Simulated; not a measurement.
# Tl2S: a trial structure relaxed, part 3 of 3

Where does Tl2S go from the start given, random cell with space group Cmcm (No. 63)?

DFT PBE, scalar-relativistic, plane waves, PAW. The steps go on from the part before.

### 4 The relaxation

Input file input.yaml:

```yaml
crystal:
  lattice:
    - [-1.8665972996, 1.8665972996, 6.4611836425]
    - [1.8665972996, -1.8665972996, 6.4611836425]
    - [1.8665972996, 1.8665972996, -6.4611836425]
  atoms:
    - { symbol: Tl, position: [0.6291796754, 0.6291796754, 0.0] }
    - { symbol: Tl, position: [0.3708203246, 0.3708203246, 0.0] }
    - { symbol: S, position: [0.0, 0.0, 0.0] }
basis:
  ecutwfc: 420
kpoints:
  mp_grid: { grid: [14, 14, 14] }
hamiltonian:
  xc: pbe
scf:
  occupations: { method: gaussian, width: 0.01 }
output:
  forces: true
  stress: true
  eigenvalues: true
relax:
  adjacent_minimum: "off"
  f_tol: 0.01
  max_steps: 80
  cell: { stress_tol: 0.05 }
```

The run is started by

```console
> dft run input.yaml --threads 1 --pin off --max-ram 2560MiB --backend cpu --events-out ev --progress --plain --runs-dir out
```

The program printed:

```text
Warning: RAYON_NUM_THREADS=1 ignored (pool sized by the plan → 1); use --threads N
basis.fft_grid_basis auto: the FFT boxes are laid along the combinations [[1, 0, 1], [0, 1, 1], [0, 0, 1]] of the cell's own vectors, 3.733, 3.733 and 6.980 Å long. The dense box has 25×25×48 points. Along the cell's own vectors, as sized, it would have 48×48×48, 3.69 times as many. Of the 16 symmetry operations that the crystal satisfies within crystal.symmetry.tolerance (time reversal apart; of a slab, those that keep its plane) the dense box along the cell's own vectors carries 16, and the one as laid loses 12 of those. basis.fft_grid_basis: typed keeps the cell's own vectors: state it where this run's energies or levels are differenced outside the engine with another run's, or held beside a run that keeps those vectors.
Engine: dft, aarch64-unknown-linux-gnu
Pseudopotentials: kind: paw
Pseudopotential: Tl, paw, valence charge 13, recommended cutoff 420 eV (normal), Tl.paw
Pseudopotential: S, paw, valence charge 6, recommended cutoff 420 eV (normal), S.paw
Functional definition: PBE
  parameter kappa = 0.804
  parameter beta = 0.06672455060314922
  exchange = pbe_x(kappa = kappa, mu = beta*pi^2/3)
  correlation = pbe_c(beta = beta)
Crystal: 3 atoms, lattice volume = 90.048 Å³
Basis set: ecut = 420 eV, 1729 PW (Γ), FFT grids on a1+a3, a2+a3, a3, exchange–correlation on 50×50×96 points (8 copies of the dense FFT grid, shifted against one another)
Bands: 20, of which v1, the nominal top of the filled ones, is band 16 counted from 1 (15 counted from 0)
Symmetry: 16 space group operations
Space group: I4/mmm (ITA 139), of the structure as read, at distance tolerance 4.5e-5 Å
k-points: 244 of 2744
Non-local potential: Tl, projectors of the file, l = 0: 2, l = 1: 2, l = 2: 2, l = 3: 1
Non-local potential: S, projectors of the file, l = 0: 2, l = 1: 2, l = 2: 2
PAW form: soft (Blöchl's): semilocal exchange-correlation on the pseudo side does not see the compensation charge
PAW one-centre angular grid: Tl, 590 points (default); XC on 64 Gauss nodes
PAW one-centre angular grid: S, 110 points (default); XC on 64 Gauss nodes
Initial density: superposition of atomic densities (neutral atoms: chi_scale 0, normalization atom), corrected by the library's trained network
Initial wavefunctions: pseudopotential atomic-orbital guess
Functional: x = pbe(κ = 0.804, μ = 0.2195149727645171), c = pbe(β = 0.06672455060314922)
SCF iter   1: F=—  HF=-23791.175759 eV  |F-HF|=—  |Δ(HF+E_count)|=         —  Δρ=2.08e-3  dr2=3.77e-3  ethr=1.77e-3  ⟨swp⟩=6.3  Hψ=22598  notcnv=0
preconditioner: auto → Resta (q_TF=auto, 2.296 Å⁻¹)  ε∞=4.5  [insulator: Δε(μ)=0.166 eV  Ē_g=11.813 eV  σ=0.010 eV  W_gap=1.00  n_scr=20 (ndim 8)  ℏωp=22.1 eV  f_vac=0.000  D(μ)=0.00/eV (n_scr^D=0)  ε∞_Penn≈4.5]
SCF iter   2: F=—  HF=-23791.174124 eV  |F-HF|=—  |Δ(HF+E_count)|=   1.63e-3  Δρ=1.09e-3  dr2=8.13e-4  ethr=1.18e-5  ⟨swp⟩=2.4  Hψ=11722  notcnv=0
SCF iter   3: F=—  HF=-23791.174094 eV  |F-HF|=—  |Δ(HF+E_count)|=   3.05e-5  Δρ=2.77e-4  dr2=1.04e-4  ethr=2.54e-6  ⟨swp⟩=2.0  Hψ=9760  notcnv=0
SCF iter   4: F=—  HF=-23791.174107 eV  |F-HF|=—  |Δ(HF+E_count)|=   1.31e-5  Δρ=7.39e-5  dr2=1.04e-5  ethr=3.26e-7  ⟨swp⟩=2.0  Hψ=8784  notcnv=0
SCF iter   5: F=—  HF=-23791.174227 eV  |F-HF|=—  |Δ(HF+E_count)|=   1.20e-4  Δρ=2.31e-5  dr2=8.08e-7  ethr=3.25e-8  ⟨swp⟩=2.8  Hψ=8848  notcnv=0
SCF iter   6: F=—  HF=-23791.174228 eV  |F-HF|=—  |Δ(HF+E_count)|=   5.52e-7  Δρ=1.08e-5  dr2=1.84e-7  ethr=3.13e-10  ⟨swp⟩=6.0  Hψ=22543  notcnv=0
SCF iter   7: F=-23791.174228 eV  HF=-23791.174228 eV  |F-HF|=8.73e-11  |Δ(HF+E_count)|=   2.81e-8  Δρ=2.95e-6  dr2=8.70e-9  ethr=3.13e-10  ⟨swp⟩=4.0  Hψ=17573  notcnv=0
SCF 1 converged in 7 iterations: F = -23791.174228 eV  dr2 = 8.70e-9
relax step   1: F+E_penalty+E_count = -23791.17422758 eV  Δ(F+E_penalty+E_count) = +0.000e0 eV  max|allowed force component| = 3.662e-3 eV/Å  Δτ_max = 0.0000 Å  P = -0.087 GPa  Ω = 90.048 Å³  (7 SCF iters, dr2 threshold 1.00e-7 eV, accepted)
Crystal: 3 atoms, lattice volume = 90.418 Å³
Basis set: ecut = 420 eV, 1737 PW (Γ), FFT grids on a1+a3, a2+a3, a3, exchange–correlation on 50×50×96 points (8 copies of the dense FFT grid, shifted against one another)
Initial density: handed on by an earlier stage of this run
Initial wavefunctions: those handed on with the density
iter 1 solved again at ethr=5.23e-7 eV; its pass at ethr=3.10e-3 eV (dr2=1.67e-4 eV) is discarded
SCF iter   1: F=—  HF=-23791.177170 eV  |F-HF|=—  |Δ(HF+E_count)|=         —  Δρ=3.77e-4  dr2=1.27e-4  ethr=5.23e-7  ⟨swp⟩=3.0  Hψ=33843  notcnv=0
preconditioner: auto → Resta (q_TF=auto, 2.295 Å⁻¹)  ε∞=4.5  [insulator: Δε(μ)=0.159 eV  Ē_g=11.815 eV  σ=0.010 eV  W_gap=1.00  n_scr=20 (ndim 8)  ℏωp=22.1 eV  f_vac=0.000  D(μ)=0.00/eV (n_scr^D=0)  ε∞_Penn≈4.5]
SCF iter   2: F=—  HF=-23791.177281 eV  |F-HF|=—  |Δ(HF+E_count)|=   1.12e-4  Δρ=2.20e-4  dr2=4.26e-5  ethr=3.98e-7  ⟨swp⟩=1.0  Hψ=4880  notcnv=0
SCF iter   3: F=—  HF=-23791.177283 eV  |F-HF|=—  |Δ(HF+E_count)|=   1.95e-6  Δρ=3.57e-5  dr2=1.89e-6  ethr=1.33e-7  ⟨swp⟩=2.6  Hψ=8053  notcnv=0
SCF iter   4: F=-23791.177284 eV  HF=-23791.177284 eV  |F-HF|=1.91e-7  |Δ(HF+E_count)|=   8.36e-7  Δρ=1.27e-5  dr2=1.30e-7  ethr=9.37e-10  ⟨swp⟩=5.0  Hψ=21787  notcnv=0
SCF 2 converged in 4 iterations: F = -23791.177284 eV  dr2 = 1.30e-7
relax step   2: F+E_penalty+E_count = -23791.17728434 eV  Δ(F+E_penalty+E_count) = -3.057e-3 eV  max|allowed force component| = 2.143e-3 eV/Å  Δτ_max = 0.0138 Å  P = -0.010 GPa  Ω = 90.418 Å³  energy of the carried Pulay correction = -5.934e-5 eV  (4 SCF iters, dr2 threshold 3.00e-7 eV, accepted)
Crystal: 3 atoms, lattice volume = 91.691 Å³
Basis set: ecut = 420 eV, 1771 PW (Γ), FFT grids on a1+a3, a2+a3, a3, exchange–correlation on 50×50×96 points (8 copies of the dense FFT grid, shifted against one another)
iter 1 solved again at ethr=2.32e-6 eV; its pass at ethr=3.10e-3 eV (dr2=7.43e-4 eV) is discarded
SCF iter   1: F=—  HF=-23791.180208 eV  |F-HF|=—  |Δ(HF+E_count)|=         —  Δρ=8.75e-4  dr2=7.90e-4  ethr=2.32e-6  ⟨swp⟩=2.0  Hψ=33649  notcnv=0
preconditioner: auto → Resta (q_TF=auto, 2.289 Å⁻¹)  ε∞=4.5  [insulator: Δε(μ)=0.096 eV  Ē_g=11.807 eV  σ=0.010 eV  W_gap=1.00  n_scr=20 (ndim 8)  ℏωp=21.9 eV  f_vac=0.004  D(μ)=0.00/eV (n_scr^D=0)  ε∞_Penn≈4.5]
SCF iter   2: F=—  HF=-23791.180141 eV  |F-HF|=—  |Δ(HF+E_count)|=   6.69e-5  Δρ=5.02e-4  dr2=2.47e-4  ethr=2.32e-6  ⟨swp⟩=2.0  Hψ=8251  notcnv=0
SCF iter   3: F=—  HF=-23791.180154 eV  |F-HF|=—  |Δ(HF+E_count)|=   1.37e-5  Δρ=1.03e-4  dr2=2.06e-5  ethr=7.72e-7  ⟨swp⟩=2.5  Hψ=7528  notcnv=0
SCF iter   4: F=—  HF=-23791.180293 eV  |F-HF|=—  |Δ(HF+E_count)|=   1.39e-4  Δρ=3.77e-5  dr2=1.50e-6  ethr=6.45e-8  ⟨swp⟩=2.2  Hψ=6389  notcnv=0
SCF iter   5: F=-23791.180295 eV  HF=-23791.180294 eV  |F-HF|=2.18e-7  |Δ(HF+E_count)|=   1.33e-6  Δρ=1.35e-5  dr2=2.33e-7  ethr=7.63e-10  ⟨swp⟩=5.1  Hψ=21922  notcnv=0
SCF 3 converged in 5 iterations: F = -23791.180295 eV  dr2 = 2.33e-7
relax step   3: F+E_penalty+E_count = -23791.18029463 eV  Δ(F+E_penalty+E_count) = -3.010e-3 eV  max|allowed force component| = 1.262e-2 eV/Å  Δτ_max = 0.0305 Å  P = +0.042 GPa  Ω = 91.691 Å³  energy of the carried Pulay correction = -2.659e-4 eV  (5 SCF iters, dr2 threshold 2.44e-7 eV, accepted)
Crystal: 3 atoms, lattice volume = 92.474 Å³
Basis set: ecut = 420 eV, 1819 PW (Γ), FFT grids on a1+a3, a2+a3, a3, exchange–correlation on 50×50×96 points (8 copies of the dense FFT grid, shifted against one another)
iter 1 solved again at ethr=3.28e-6 eV; its pass at ethr=3.10e-3 eV (dr2=1.05e-3 eV) is discarded
SCF iter   1: F=—  HF=-23791.180204 eV  |F-HF|=—  |Δ(HF+E_count)|=         —  Δρ=7.10e-4  dr2=9.79e-4  ethr=3.28e-6  ⟨swp⟩=2.0  Hψ=31560  notcnv=0
preconditioner: auto → Resta (q_TF=auto, 2.286 Å⁻¹)  ε∞=4.4  [insulator: Δε(μ)=0.102 eV  Ē_g=11.799 eV  σ=0.010 eV  W_gap=1.00  n_scr=20 (ndim 8)  ℏωp=21.8 eV  f_vac=0.009  D(μ)=0.00/eV (n_scr^D=0)  ε∞_Penn≈4.4]
SCF iter   2: F=—  HF=-23791.180011 eV  |F-HF|=—  |Δ(HF+E_count)|=   1.93e-4  Δρ=3.10e-4  dr2=1.10e-4  ethr=3.06e-6  ⟨swp⟩=2.5  Hψ=8297  notcnv=0
SCF iter   3: F=—  HF=-23791.179990 eV  |F-HF|=—  |Δ(HF+E_count)|=   2.14e-5  Δρ=1.21e-4  dr2=1.75e-5  ethr=3.44e-7  ⟨swp⟩=2.5  Hψ=8607  notcnv=0
SCF iter   4: F=—  HF=-23791.180122 eV  |F-HF|=—  |Δ(HF+E_count)|=   1.32e-4  Δρ=2.73e-5  dr2=1.26e-6  ethr=5.46e-8  ⟨swp⟩=2.5  Hψ=8534  notcnv=0
SCF iter   5: F=—  HF=-23791.180124 eV  |F-HF|=—  |Δ(HF+E_count)|=   2.27e-6  Δρ=1.08e-5  dr2=1.22e-7  ethr=3.94e-9  ⟨swp⟩=2.1  Hψ=6201  notcnv=0
SCF iter   6: F=-23791.180124 eV  HF=-23791.180124 eV  |F-HF|=5.93e-9  |Δ(HF+E_count)|=   1.63e-7  Δρ=1.74e-6  dr2=2.82e-9  ethr=3.11e-11  ⟨swp⟩=3.0  Hψ=20990  notcnv=0
SCF 4 converged in 6 iterations: F = -23791.180124 eV  dr2 = 2.82e-9
relax step   4: F+E_penalty+E_count = -23791.18012413 eV  Δ(F+E_penalty+E_count) = +1.705e-4 eV  max|allowed force component| = 3.899e-2 eV/Å  Δτ_max = 0.0213 Å  P = +0.124 GPa  Ω = 92.474 Å³  energy of the carried Pulay correction = -3.956e-4 eV  (6 SCF iters, dr2 threshold 9.96e-9 eV, rejected (line search))
Crystal: 3 atoms, lattice volume = 92.218 Å³
Basis set: ecut = 420 eV, 1795 PW (Γ), FFT grids on a1+a3, a2+a3, a3, exchange–correlation on 50×50×96 points (8 copies of the dense FFT grid, shifted against one another)
iter 1 solved again at ethr=8.47e-7 eV; its pass at ethr=3.10e-3 eV (dr2=2.71e-4 eV) is discarded
SCF iter   1: F=—  HF=-23791.180327 eV  |F-HF|=—  |Δ(HF+E_count)|=         —  Δρ=4.41e-4  dr2=2.81e-4  ethr=8.47e-7  ⟨swp⟩=2.0  Hψ=28751  notcnv=0
preconditioner: auto → Resta (q_TF=auto, 2.287 Å⁻¹)  ε∞=4.4  [insulator: Δε(μ)=0.094 eV  Ē_g=11.780 eV  σ=0.010 eV  W_gap=1.00  n_scr=20 (ndim 8)  ℏωp=21.9 eV  f_vac=0.006  D(μ)=0.00/eV (n_scr^D=0)  ε∞_Penn≈4.4]
SCF iter   2: F=—  HF=-23791.180268 eV  |F-HF|=—  |Δ(HF+E_count)|=   5.87e-5  Δρ=2.03e-4  dr2=3.80e-5  ethr=8.47e-7  ⟨swp⟩=2.4  Hψ=8374  notcnv=0
SCF iter   3: F=—  HF=-23791.180397 eV  |F-HF|=—  |Δ(HF+E_count)|=   1.28e-4  Δρ=7.31e-5  dr2=5.54e-6  ethr=1.19e-7  ⟨swp⟩=2.4  Hψ=8599  notcnv=0
SCF iter   4: F=—  HF=-23791.180396 eV  |F-HF|=—  |Δ(HF+E_count)|=   8.58e-7  Δρ=1.61e-5  dr2=4.39e-7  ethr=1.73e-8  ⟨swp⟩=2.3  Hψ=6493  notcnv=0
SCF iter   5: F=—  HF=-23791.180397 eV  |F-HF|=—  |Δ(HF+E_count)|=   1.67e-6  Δρ=6.15e-6  dr2=3.69e-8  ethr=1.37e-9  ⟨swp⟩=2.6  Hψ=7724  notcnv=0
SCF iter   6: F=—  HF=-23791.180397 eV  |F-HF|=—  |Δ(HF+E_count)|=   4.52e-8  Δρ=1.13e-6  dr2=1.57e-9  ethr=1.15e-10  ⟨swp⟩=2.4  Hψ=7251  notcnv=0
SCF iter   7: F=—  HF=-23791.180397 eV  |F-HF|=—  |Δ(HF+E_count)|=   2.27e-9  Δρ=3.18e-7  dr2=1.16e-10  ethr=4.92e-12  ⟨swp⟩=2.0  Hψ=8497  notcnv=0
SCF iter   8: F=-23791.180397 eV  HF=-23791.180397 eV  |F-HF|=3.64e-12  |Δ(HF+E_count)|=  2.51e-10  Δρ=6.71e-8  dr2=5.25e-12  ethr=1.00e-12  ⟨swp⟩=5.9  Hψ=21964  notcnv=0
SCF 5 converged in 8 iterations: F = -23791.180397 eV  dr2 = 5.25e-12
relax step   5: F+E_penalty+E_count = -23791.18039741 eV  Δ(F+E_penalty+E_count) = -1.028e-4 eV  max|allowed force component| = 7.738e-3 eV/Å  Δτ_max = 0.0074 Å  P = -0.011 GPa  Ω = 92.218 Å³  energy of the carried Pulay correction = -3.542e-4 eV  (8 SCF iters, accepted)
Crystal: 3 atoms, lattice volume = 92.561 Å³
iter 1 solved again at ethr=4.09e-7 eV; its pass at ethr=3.10e-3 eV (dr2=1.31e-4 eV) is discarded
SCF iter   1: F=—  HF=-23791.180289 eV  |F-HF|=—  |Δ(HF+E_count)|=         —  Δρ=2.36e-4  dr2=9.76e-5  ethr=4.09e-7  ⟨swp⟩=2.8  Hψ=30636  notcnv=0
preconditioner: auto → Resta (q_TF=auto, 2.286 Å⁻¹)  ε∞=4.4  [insulator: Δε(μ)=0.081 eV  Ē_g=11.784 eV  σ=0.010 eV  W_gap=1.00  n_scr=20 (ndim 8)  ℏωp=21.8 eV  f_vac=0.008  D(μ)=0.00/eV (n_scr^D=0)  ε∞_Penn≈4.4]
SCF iter   2: F=—  HF=-23791.180406 eV  |F-HF|=—  |Δ(HF+E_count)|=   1.17e-4  Δρ=1.13e-4  dr2=1.40e-5  ethr=3.05e-7  ⟨swp⟩=2.6  Hψ=8367  notcnv=0
SCF iter   3: F=—  HF=-23791.180406 eV  |F-HF|=—  |Δ(HF+E_count)|=   3.78e-7  Δρ=4.21e-5  dr2=2.33e-6  ethr=4.38e-8  ⟨swp⟩=2.5  Hψ=8415  notcnv=0
SCF iter   4: F=—  HF=-23791.180406 eV  |F-HF|=—  |Δ(HF+E_count)|=   5.10e-7  Δρ=9.40e-6  dr2=1.30e-7  ethr=7.29e-9  ⟨swp⟩=2.5  Hψ=7492  notcnv=0
SCF iter   5: F=—  HF=-23791.180406 eV  |F-HF|=—  |Δ(HF+E_count)|=   4.82e-8  Δρ=3.93e-6  dr2=1.45e-8  ethr=4.07e-10  ⟨swp⟩=2.6  Hψ=7602  notcnv=0
SCF iter   6: F=—  HF=-23791.180406 eV  |F-HF|=—  |Δ(HF+E_count)|=   2.28e-8  Δρ=5.76e-7  dr2=3.39e-10  ethr=4.52e-11  ⟨swp⟩=2.4  Hψ=7130  notcnv=0
SCF iter   7: F=-23791.180406 eV  HF=-23791.180406 eV  |F-HF|=4.73e-11  |Δ(HF+E_count)|=  9.53e-10  Δρ=1.48e-7  dr2=2.22e-11  ethr=1.00e-12  ⟨swp⟩=6.0  Hψ=23137  notcnv=0
SCF 6 converged in 7 iterations: F = -23791.180406 eV  dr2 = 2.22e-11
relax step   6: F+E_penalty+E_count = -23791.18040565 eV  Δ(F+E_penalty+E_count) = -8.242e-6 eV  max|allowed force component| = 5.387e-4 eV/Å  Δτ_max = 0.0075 Å  P = -0.001 GPa  Ω = 92.561 Å³  energy of the carried Pulay correction = -4.101e-4 eV  (7 SCF iters, accepted)
Basis set: ecut = 420 eV, 1819 PW (Γ), FFT grids on a1+a3, a2+a3, a3, exchange–correlation on 50×50×100 points (8 copies of the dense FFT grid, shifted against one another)
Initial wavefunctions: pseudopotential atomic-orbital guess (no wavefunctions were taken with the density)
iter 1 solved again at ethr=8.70e-7 eV; its pass at ethr=3.10e-3 eV (dr2=2.78e-4 eV) is discarded
SCF iter   1: F=—  HF=-23791.180652 eV  |F-HF|=—  |Δ(HF+E_count)|=         —  Δρ=6.10e-5  dr2=5.08e-7  ethr=8.70e-7  ⟨swp⟩=3.0  Hψ=34346  notcnv=0
eigensolver tolerance schedule: the retry pair's looser diagonalisation over-reported the residual by 547.09 of it (diagonalisation noise at 0.18 of the residual, at the tolerance the schedule requests for it); recorded, not acted on — ethr = c·dr2/N_el stays at c = 1.0e-1
preconditioner: auto → Resta (q_TF=auto, 2.286 Å⁻¹)  ε∞=4.4  [insulator: Δε(μ)=0.082 eV  Ē_g=11.781 eV  σ=0.010 eV  W_gap=1.00  n_scr=20 (ndim 8)  ℏωp=21.8 eV  f_vac=0.007  D(μ)=0.00/eV (n_scr^D=0)  ε∞_Penn≈4.4]
SCF iter   2: F=—  HF=-23791.180776 eV  |F-HF|=—  |Δ(HF+E_count)|=   1.24e-4  Δρ=3.10e-5  dr2=1.16e-7  ethr=1.59e-9  ⟨swp⟩=2.0  Hψ=8524  notcnv=0
SCF iter   3: F=—  HF=-23791.180779 eV  |F-HF|=—  |Δ(HF+E_count)|=   2.60e-6  Δρ=3.94e-6  dr2=5.59e-9  ethr=3.62e-10  ⟨swp⟩=2.0  Hψ=8469  notcnv=0
SCF iter   4: F=—  HF=-23791.180779 eV  |F-HF|=—  |Δ(HF+E_count)|=   2.44e-8  Δρ=7.44e-7  dr2=7.06e-10  ethr=1.75e-11  ⟨swp⟩=2.0  Hψ=8674  notcnv=0
SCF iter   5: F=-23791.180779 eV  HF=-23791.180779 eV  |F-HF|=1.82e-11  |Δ(HF+E_count)|=  2.55e-10  Δρ=1.20e-7  dr2=7.67e-12  ethr=1.00e-12  ⟨swp⟩=4.6  Hψ=24667  notcnv=0
SCF 7 converged in 5 iterations: F = -23791.180779 eV  dr2 = 7.67e-12
relax step   7: F+E_penalty+E_count = -23791.18077886 eV  Δ(F+E_penalty+E_count) = -3.732e-4 eV  max|allowed force component| = 6.086e-4 eV/Å  Δτ_max = 0.0000 Å  P = -0.004 GPa  Ω = 92.561 Å³  stress off target by 4.54e-3 GPa  SCF on the basis re-selected at this cell (its energy is not comparable with the rows above)  (5 SCF iters)
basis re-selected at this cell: Δ(F+E_penalty+E_count) = -3.732e-4 eV, ΔP = -0.003 GPa vs the last step (what re-selecting the basis moved, of the pressure what is left beyond the Pulay correction that the steps carried, after the strain that the cell walked since its last selection, with what the two solves' SCF thresholds leave and, on support functions, any second-order correction that the steps lacked; it is no measure of the basis error at this ecutwfc). The dense FFT grid was sized anew with the basis: this SCF ran on 25×25×50 points, the steps before it on 25×25×48, so part of this shift can come from that change (see relax.cell in the input reference). This SCF's stress stands 4.54e-3 GPa from its target on what of the cell is left free (relax.cell.stress_tol is 5.00e-2 GPa) and its largest allowed force component is 6.09e-4 eV/Å (relax.f_tol is 1.00e-2 eV/Å): within both
SCF converged after 5 iterations
Free energy (F): -23791.180779 eV
Harris-Foulkes:  -23791.180779 eV  (|F-HF|=1.82e-11)
Internal energy: -23791.180779 eV  (E = F + TS)
E sigma→0 (E₀):  -23791.180779 eV
Fermi energy:    6.904908 eV
--- Per-component energies (eV) ---
  E_band       = -57.062568
  E_kinetic    = 770.438263
  E_local      = -2260.287935  (includes V_loc(G=0)·N_el)
  E_nonlocal   = 663.735364
  E_hartree    = 843.452612
  E_xc         = -558.271674
  E_vxc        = -370.810439  (∫ρ·V_xc dr)
  E_paw        = -20926.465910  (= ΣΔE_a)
  E_vpaw       = -547.043074  (= ΣTr[D̂ρ^β])
  E_aug_tail   = 0.000069  (compensation charges beyond the density's cutoff)
  E_ewald      = -2323.781567
  E_smearing   = -0.000000  (= −TS)
  E_closure    = -0.000000  (closes the sum)
  Σ components = -23791.180779   (vs F -23791.180779, Δ=0.00e0)
--- Forces (eV/Å), atoms counted from 1 ---
  atom   1  Tl     0.00000000     0.00000000    -0.00060858
  atom   2  Tl     0.00000000     0.00000000     0.00060858
  atom   3  S     -0.00000000     0.00000000     0.00000000
  max |Σ_I F_I| component: 1.56e-17 eV/Å
--- Stress (GPa, compression-positive) ---
       -0.004179      -0.000000       0.000000
       -0.000000      -0.004179      -0.000000
        0.000000      -0.000000      -0.004536
  P = ⅓ Tr σ = -0.0043 GPa (-0.043 kbar)
--- Band table (eV; the first three rows and the last of 244) ---
  k-point 0: bands = ["-5.5633", "-4.4163", "-4.3856", "-4.3762", "-4.1968", "-4.1787", "-4.1787", "-4.0914", "-4.0914", "-4.0713", "-4.0493", "0.6181", "0.7798", "5.7966", "5.7966", "6.8639", "6.9459", "12.0637", "12.0637", "13.2541"]
  k-point 1: bands = ["-5.5238", "-4.4095", "-4.3681", "-4.3576", "-4.1838", "-4.1829", "-4.1569", "-4.0963", "-4.0944", "-4.0812", "-4.0588", "0.7152", "0.7841", "5.3456", "5.6511", "6.7757", "7.5526", "11.5724", "12.0112", "13.2426"]
  k-point 2: bands = ["-5.4223", "-4.3911", "-4.3189", "-4.3044", "-4.1971", "-4.1483", "-4.1215", "-4.1099", "-4.1014", "-4.0852", "-4.0702", "0.7767", "1.0080", "4.9465", "5.2751", "6.3509", "8.5645", "10.5815", "11.9673", "12.3839"]
  k-point 243: bands = ["-5.5433", "-4.4217", "-4.4014", "-4.3602", "-4.2160", "-4.2160", "-4.1751", "-4.0636", "-4.0570", "-4.0521", "-4.0521", "-0.2619", "1.8470", "5.7331", "5.7652", "5.7652", "9.4128", "10.4940", "12.9665", "12.9665"]
--- Relaxed structure (6 steps of the walk, 5 accepted, 1 SCFs on fresh bases) ---
  F+E_penalty+E_count = -23791.18077886 eV   max|allowed force component| = 6.086e-4 eV/Å   (the final SCF, on the basis selected at the relaxed cell)
  cell:  # Å, volume = 92.5609 Å³
    - [-1.8490947692230506, 1.8490947692230506, 6.767825433399619]
    - [1.8490947692230506, -1.8490947692230506, 6.767825433399619]
    - [1.8490947692230506, 1.8490947692230506, -6.767825433399619]
  atoms:
    - { symbol: Tl, position: [0.6245931508421946, 0.6245931508421946, 5.529022051642232e-35] }
    - { symbol: Tl, position: [0.3754068491578054, 0.3754068491578054, -3.1127351379944804e-37] }
    - { symbol: S, position: [7.403582726350145e-37, -3.4881592947647725e-35, -2.9173285428791616e-35] }
```

Run time: 2.7 min. Hardware: 1 thread of Arm Neoverse V1, shared host; peak memory 0.62 GiB.

Relaxation path:

```csv
step,energy from step 1 (eV/cell),largest force component (eV/Å),pressure (GPa),volume (Å³)
1,0.0000,0.0037,-0.09,90.05
2,-0.0031,0.0021,-0.01,90.42
3,-0.0061,0.0126,0.04,91.69
4,-0.0059,0.0390,0.12,92.47
5,-0.0062,0.0077,-0.01,92.22
6,-0.0062,0.0005,0.00,92.56
7,-0.0066,0.0006,0.00,92.56
```

Step 1 is the start. Step 7 repeats the geometry before it on a plane-wave basis chosen anew for that cell, so its energy need not be comparable with the rows above. Step 4 was tried and not accepted.

Lengths and angles in the start's conventional setting:

|  | before | after | change |
| --- | --- | --- | --- |
| a (Å) | 3.733 | 3.698 | -0.9 % |
| b (Å) | 3.733 | 3.698 | -0.9 % |
| c (Å) | 12.922 | 13.536 | +4.7 % |
| volume (Å³/atom) | 30.02 | 30.85 | +2.8 % |
| shortest distance (Å) | 3.123 | 3.112 | -0.4 % |
| space group (0.01 Å) | I4/mmm | I4/mmm | same |

Forces and stress were held to the start's 16 operations: a distortion of lower symmetry was not tested.

### 5 Results

What follows sums up all 3 parts. Changes of volume or cell count from the first structure of part 1.

Formation energies count from the elements, computed with the same settings in runs not shown here.

```
                          quantity                                                                       value
               cell (conventional)  a = 3.698 Å, b = 3.698 Å, c = 13.536 Å, α = 90.00°, β = 90.00°, γ = 90.00°
                       space group                                                            I4/mmm (No. 139)
                            volume                                                               30.85 Å³/atom
                   gap on the mesh                                                                     0.08 eV
formation energy from the elements                                                              -0.273 eV/atom
```

What this shows: The structure ended in another space group than at the start: Cmcm to I4/mmm. With -0.27 eV/atom it lies under the elements, which doesn't yet make it stable against other compounds of them. Spin-orbit coupling is left out, which matters for the bands of Tl.
